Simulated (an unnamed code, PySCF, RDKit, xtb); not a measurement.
**C4H6O3: which of the isomers drawn lies lowest?**

Which of a sample of isomers of C4H6O3 is the most stable in the gas at 298.15 K, and what are its properties? The sample is small against all isomers, and the most stable one of this formula need not be in it.

The funnel: GFN2-xTB relaxations, single points with a density functional, relaxations at B3LYP-D3(BJ)/def2-SVP, harmonic vibrations (at GFN2-xTB), and a last energy at a higher level. All values are calculated.

## (1) Candidates

Isomers were taken from a list of plausible structures; this is a sample, not all of them. That gives 14 candidates.

```
label             SMILES     spin
 c062  C[C@@H]1COC(=O)O1  singlet
 c237      C=C(OC)C(=O)O  singlet
 c328   O=C1C[C@H](CO)O1  singlet
 c397        CC(=O)COC=O  singlet
 c526        CO/C=C/OC=O  singlet
 c535          O=CCOCC=O  singlet
 c540  C[C@@H]1OCC(=O)O1  singlet
 c576    C[C@H](C=O)OC=O  singlet
 c599      CC(=O)OC(C)=O  singlet
 c643  CO[C@@H]1CC(=O)O1  singlet
 c795    O=CO[C@@H]1CCO1  singlet
 c851        C=COC(=O)OC  singlet
 c862         O=CC1OCCO1  singlet
 c889        C=C(OC)OC=O  singlet
```

Candidates are built by distance geometry, with a force field where one applies, in up to four conformers (letters a to d).

**Question.** With final energies at CCSD(T)/def2-SVP + MP2/def2-TZVPP - MP2/def2-SVP, which structure will this search put lowest in free energy, and by what margin?

| quantity | value |
| --- | --- |
| lowest structure found | CC(=O)OC(C)=O, singlet |
| next finalist | C[C@@H]1COC(=O)O1, singlet, 6.8 kcal/mol higher in G |
| share at equilibrium, among the finalists | 100.0 % |
| dipole moment (PBE0/def2-SVPD) | 4.05 D |
| HOMO energy (PBE0/def2-SVPD) | -8.22 eV |
| LUMO energy (PBE0/def2-SVPD) | -0.96 eV |
| HOMO–LUMO gap (PBE0/def2-SVPD) | 7.26 eV |
| lowest excitation (TD-PBE0/def2-SVPD) | 5.23 eV (f = 0.002) |
| strongest of the states computed, same level | 7.61 eV (f = 0.127) |
| lowest triplet excitation, same level, Tamm-Dancoff | 4.72 eV |
| vertical ionisation energy | 10.27 eV |
| vertical electron affinity | -0.93 eV (unbound: the value depends on the basis) |
| vertical triplet less singlet | +4.82 eV |

The search ends on `CC(=O)OC(C)=O`. The margin of 6.8 kcal/mol over the next finalist is beyond the usual error of the last level; it says nothing of structures that weren't ranked. r2SCAN-D4/def2-SVP, B3LYP-D3(BJ)/def2-SVP, HF/def2-SVP and MP2/def2-SVP already put its bonding pattern lowest among the structures in one piece; GFN2-xTB and HF/STO-3G favour the singlet C[C@@H]1COC(=O)O1. 13 minima inside the window were never screened. Lowest found is not proven lowest: the search is finite, and each finalist counts with one conformer. Only 14 drawn patterns were tried, so whole families of isomers are missing, and the result ranks this sample alone. The lowest isomer need not be the one that is made and kept in a bottle, which depends on barriers.
